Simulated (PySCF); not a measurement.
**tetramethylgermane (C₄H₁₂Ge): a tour of settings**

Aim: see how tetramethylgermane (C₄H₁₂Ge) (`[CH3][Ge]([CH3])([CH3])[CH3]`) answers to the choice of functional, basis, grid and SCF options, and what happens with inputs that are wrong on purpose.

The runs use PySCF 2.14.0, with density-fitted response routines of our own; the level of theory stands in each step. All values are computed, except where a source is named. Atoms are numbered from 0 throughout.

### Step 1. The starting structure

17 atoms, charge 0, multiplicity 1; geometry from: GFN2-xTB.

Bonds of the start (Å): C0–Ge1 1.99, Ge1–C2 1.99, Ge1–C3 1.99, Ge1–C4 1.99, C0–H5 1.09, C0–H6 1.09, C0–H7 1.09, C2–H8 1.09, C2–H9 1.09, C2–H10 1.09, C3–H11 1.09, C3–H12 1.09, C3–H13 1.09, C4–H14 1.09, C4–H15 1.09, C4–H16 1.09.

### Step 2. Shielding tensors: PBE0/pcSseg-1

Job settings and geometry (Å):

```
{"job": {"kind": "nmr", "xc": "PBE0", "basis": "pcSseg-1"}, "charge": 0, "multiplicity": 1}
C     -0.472545    -0.999334    -1.654053
Ge    -0.001413    -0.000896    -0.001443
C     -0.021557     1.950221    -0.378336
C     -1.321610    -0.411909     1.425800
C      1.813589    -0.537703     0.603765
H     -1.462241    -0.720982    -2.003807
H     -0.466470    -2.070186    -1.473759
H      0.236597    -0.787228    -2.448641
H      0.240017     2.516916     0.510297
H     -1.006170     2.271200    -0.705315
H      0.690923     2.199874    -1.158873
H     -2.323316    -0.125823     1.119660
H     -1.327916    -1.474153     1.651505
H     -1.082142     0.126793     2.337803
H      1.850668    -1.601541     0.818389
H      2.554970    -0.320949    -0.159590
H      2.091618    -0.002271     1.506687
```

With the program's defaults for keys left out, this is: GIAO PBE0/pcSseg-1 NMR shielding, non-relativistic, gas phase.

Command:

```
OMP_NUM_THREADS=1 python probes_run.py task.json out
```

The driver reads the jobs from task.json and runs them one after another.

Output:

```text
coarse grid: 57800 points
cycle   1  E = -2235.8585438943  dE = -7.014e-01  |g| = 9.961e-01  |ddm| = 3.511e+00
cycle   2  E = -2235.8201829722  dE =  3.836e-02  |g| = 1.054e+00  |ddm| = 1.093e+00
cycle   3  E = -2235.9733119709  dE = -1.531e-01  |g| = 6.939e-02  |ddm| = 6.492e-01
cycle   4  E = -2235.9738438348  dE = -5.319e-04  |g| = 2.196e-02  |ddm| = 6.246e-02
cycle   5  E = -2235.9739497195  dE = -1.059e-04  |g| = 2.153e-03  |ddm| = 2.047e-02
cycle   6  E = -2235.9739507602  dE = -1.041e-06  |g| = 6.943e-04  |ddm| = 2.840e-03
final grid: 122336 points
cycle   7  E = -2235.9739456574  dE = -5.784e-08  |g| = 7.065e-04  |ddm| = 2.351e-03
cycle   8  E = -2235.9739456405  dE =  1.688e-08  |g| = 8.946e-04  |ddm| = 1.594e-03
cycle   9  E = -2235.9739457829  dE = -1.424e-07  |g| = 1.013e-04  |ddm| = 7.297e-04
cycle  10  E = -2235.9739457845  dE = -1.592e-09  |g| = 1.481e-06  |ddm| = 8.829e-05
cycle  11  E = -2235.9739457845  dE =  0.000e+00  |g| = 1.362e-06  |ddm| = 4.448e-06
converged SCF energy = -2235.9739457845

GIAO shielding tensors (ppm)
atom      isotropic    diamagn.    paramagn.     s11        s22        s33       span
  0 C      186.877     251.573     -64.696    182.883    182.994    194.755     11.872
  1 Ge    1330.957    2756.871   -1425.914   1330.155   1331.088   1331.628      1.473
  2 C      186.849     251.588     -64.740    182.881    182.922    194.743     11.862
  3 C      186.871     251.594     -64.723    182.900    182.983    194.729     11.829
  4 C      186.846     251.599     -64.753    182.882    182.942    194.714     11.833
  5 H       31.558      31.096       0.462     26.499     28.613     39.562     13.063
  6 H       31.557      31.093       0.464     26.496     28.606     39.569     13.073
  7 H       31.561      31.104       0.457     26.508     28.617     39.558     13.051
  8 H       31.565      31.117       0.448     26.508     28.623     39.562     13.054
  9 H       31.558      31.103       0.455     26.506     28.605     39.562     13.056
 10 H       31.563      31.111       0.451     26.508     28.616     39.564     13.057
 11 H       31.562      31.106       0.456     26.505     28.612     39.570     13.064
 12 H       31.556      31.097       0.459     26.496     28.606     39.565     13.069
 13 H       31.561      31.113       0.448     26.507     28.626     39.552     13.044
 14 H       31.559      31.108       0.452     26.508     28.609     39.562     13.054
 15 H       31.558      31.106       0.452     26.501     28.611     39.562     13.061
 16 H       31.564      31.118       0.446     26.509     28.627     39.558     13.049
```

Wall time 62 s (1 thread, shared host).

The references, computed at this level on geometries of the same kind, shield at (ppm): 1H TMS 31.72, 13C TMS 186.9, 73Ge GeMe4 1331. Their shielding less the atom's gives the shift. The references are single molecules in the gas phase. This molecule is itself the reference for 73Ge, where its shift is zero by definition. Atoms listed in one row are averaged.

```
                        atoms                               environment  σ (ppm)  δ (ppm)
               C0, C2, C3, C4                methyl carbon bonded to Ge    186.9      0.1
H5, H6, H7, H8, H9 and 7 more  hydrogen on a methyl carbon bonded to Ge    31.56     0.16
                          Ge1                   germanium bonded to 4 C     1331        0
```

Charges from the same density, by scheme (e):

```
         atoms  Mulliken    IAO  Hirshfeld  ESP fit
C0, C2, C3, C4     -0.53  -0.69      -0.21    -0.72
           Ge1      0.57   0.95       0.43     1.04
```

Mayer bond orders: C0–Ge1 1.01, Ge1–C2 1.01, Ge1–C3 1.01, Ge1–C4 1.01.

### Step 3. Excited states and response: PBE0/def2-SVPD

The job, as its differences from that of step 2:

```diff
@@ -1,2 +1,2 @@
-{"job": {"kind": "nmr", "xc": "PBE0", "basis": "pcSseg-1"}, "charge": 0, "multiplicity": 1}
+{"job": {"kind": "uv", "xc": "PBE0", "basis": "def2-SVPD", "nstates": 6, "ntriplets": 2}, "charge": 0, "multiplicity": 1}
 C     -0.472545    -0.999334    -1.654053
```

With the program's defaults for keys left out, this is: TDDFT PBE0/def2-SVPD, vertical, gas phase, core orbitals frozen in the response.

Output:

```text
coarse grid: 57800 points
cycle   1  E = -2235.7621488906  dE = -6.725e-01  |g| = 6.286e-01  |ddm| = 5.109e+00
cycle   2  E = -2235.7410920088  dE =  2.106e-02  |g| = 7.159e-01  |ddm| = 1.381e+00
cycle   3  E = -2235.8464808587  dE = -1.054e-01  |g| = 2.095e-02  |ddm| = 7.753e-01
cycle   4  E = -2235.8465005624  dE = -1.970e-05  |g| = 1.539e-02  |ddm| = 4.598e-02
cycle   5  E = -2235.8465423675  dE = -4.181e-05  |g| = 3.195e-04  |ddm| = 1.825e-02
cycle   6  E = -2235.8465423959  dE = -2.838e-08  |g| = 1.061e-04  |ddm| = 1.326e-03
final grid: 122336 points
cycle   7  E = -2235.8465353470  dE = -1.139e-07  |g| = 1.008e-04  |ddm| = 8.835e-03
cycle   8  E = -2235.8465353483  dE = -1.306e-09  |g| = 8.978e-05  |ddm| = 6.570e-04
cycle   9  E = -2235.8465353507  dE = -2.404e-09  |g| = 1.923e-05  |ddm| = 1.686e-04
cycle  10  E = -2235.8465353507  dE = -5.639e-11  |g| = 5.056e-06  |ddm| = 3.180e-05
converged SCF energy = -2235.8465353507

Static polarisability (au): isotropic 81.383, principal 81.355 81.366 81.427

Singlet excitations
state   eV       nm        f      main configurations
  1   7.4793    165.8   0.06455   H->L 0.97
  2   7.4809    165.7   0.06433   H-1->L 0.97
  3   7.4847    165.7   0.06532   H-2->L 0.98
  4   8.4544    146.7   0.06424   H->L+2 0.42, H-1->L+1 0.35, H-1->L+2 0.11
  5   8.4549    146.6   0.01881   H-1->L+2 0.45, H->L+1 0.22, H-1->L+1 0.20
  6   8.4566    146.6   0.06340   H->L+3 0.48, H-2->L+1 0.27

Triplet excitations (Tamm-Dancoff, eV): 7.3211 7.3230
```

Wall time 87 s (1 thread, shared host).

The orbitals next to the gap, with their largest atomic shares:

```
orbital      eV                        atoms
 HOMO−3  -10.74    C4 20 %, C2 17 %, C0 13 %
 HOMO−2   -8.10   C0 30 %, C3 22 %, Ge1 21 %
 HOMO−1   -8.10   C2 28 %, C4 24 %, Ge1 21 %
   HOMO   -8.10   Ge1 21 %, C3 19 %, C4 16 %
   LUMO    0.46     Ge1 23 %, C0 8 %, C3 8 %
 LUMO+1    1.44   C2 19 %, H10 10 %, C3 10 %
 LUMO+2    1.44  C4 22 %, H16 10 %, H14 10 %
```

With each of the 6 states as a Gaussian band of 0.4 eV half-width at 1/e, the curve within the window shown has maxima at 166 nm (ε 7,900), 147 nm (ε 5,900) L/(mol cm). Beyond the last state computed it falls off for lack of states. The curve at chosen wavelengths:

```csv
nm,ε (L/mol/cm)
142,3364
144,4853
145,5428
147,5950
148,5860
150,5115
151,4586
153,3592
154,3259
156,3134
157,3369
159,4346
160,5006
162,6387
163,6988
165,7764
166,7878
168,7533
169,7107
171,5912
172,5221
174,3830
175,3186
177,2088
178,1647
180,975
```

Further results of this job:

```
           property  computed
  dipole moment (D)      0.00
polarisability (Å³)     12.06
 HOMO–LUMO gap (eV)      8.55
      −ε(HOMO) (eV)      8.10
```

### Step 4. Shielding tensors: BLYP/cc-pVDZ

The job, as its differences from that of step 3:

```diff
@@ -1,2 +1,2 @@
-{"job": {"kind": "uv", "xc": "PBE0", "basis": "def2-SVPD", "nstates": 6, "ntriplets": 2}, "charge": 0, "multiplicity": 1}
+{"job": {"kind": "nmr", "xc": "BLYP", "basis": "cc-pVDZ", "pop": true, "scf": {"conv": 1e-07}}, "charge": 0, "multiplicity": 1}
 C     -0.472545    -0.999334    -1.654053
```

Method: GIAO BLYP/cc-pVDZ NMR shielding, non-relativistic, gas phase.

Output:

```text
final grid: 122336 points
cycle   1  E = -2236.3698701393  dE = -5.548e-01  |g| = 8.491e-01  |ddm| = 7.600e+00
cycle   2  E = -2236.1100793040  dE =  2.598e-01  |g| = 1.256e+00  |ddm| = 3.929e+00
cycle   3  E = -2236.5624463430  dE = -4.524e-01  |g| = 2.910e-02  |ddm| = 2.342e+00
cycle   4  E = -2236.5626509358  dE = -2.046e-04  |g| = 1.110e-02  |ddm| = 6.497e-02
cycle   5  E = -2236.5626759212  dE = -2.499e-05  |g| = 2.638e-03  |ddm| = 3.721e-02
cycle   6  E = -2236.5626782805  dE = -2.359e-06  |g| = 3.952e-04  |ddm| = 1.001e-02
cycle   7  E = -2236.5626783168  dE = -3.629e-08  |g| = 2.004e-04  |ddm| = 9.213e-04
converged SCF energy = -2236.5626783168

GIAO shielding tensors (ppm)
atom      isotropic    diamagn.    paramagn.     s11        s22        s33       span
  0 C      189.877     243.470     -53.593    184.924    185.037    199.669     14.745
  1 Ge    1486.334    2758.632   -1272.298   1485.804   1486.360   1486.839      1.035
  2 C      189.826     243.492     -53.666    184.910    184.942    199.625     14.715
  3 C      189.867     243.498     -53.631    184.938    185.027    199.635     14.697
  4 C      189.830     243.507     -53.677    184.911    184.971    199.606     14.695
  5 H       31.613      30.632       0.981     27.117     28.892     38.829     11.712
  6 H       31.613      30.632       0.981     27.116     28.887     38.835     11.720
  7 H       31.616      30.640       0.976     27.126     28.897     38.826     11.699
  8 H       31.618      30.652       0.966     27.125     28.900     38.828     11.703
  9 H       31.612      30.641       0.971     27.125     28.885     38.825     11.701
 10 H       31.616      30.647       0.968     27.125     28.894     38.829     11.703
 11 H       31.617      30.645       0.973     27.125     28.892     38.835     11.710
 12 H       31.611      30.636       0.975     27.116     28.886     38.832     11.716
 13 H       31.616      30.649       0.967     27.125     28.903     38.820     11.696
 14 H       31.614      30.647       0.967     27.127     28.889     38.825     11.698
 15 H       31.612      30.645       0.968     27.119     28.889     38.828     11.709
 16 H       31.618      30.654       0.964     27.125     28.903     38.825     11.699
```

Wall time 59 s (1 thread, shared host).

Key values: σ C0 189.8, Ge1 1486, H5 31.61 ppm (means over like atoms).

[end of part 1 of 2]

Hardware for the timed runs behind this: one thread of Arm Neoverse V1 (where recorded). Some machines were shared with other jobs.
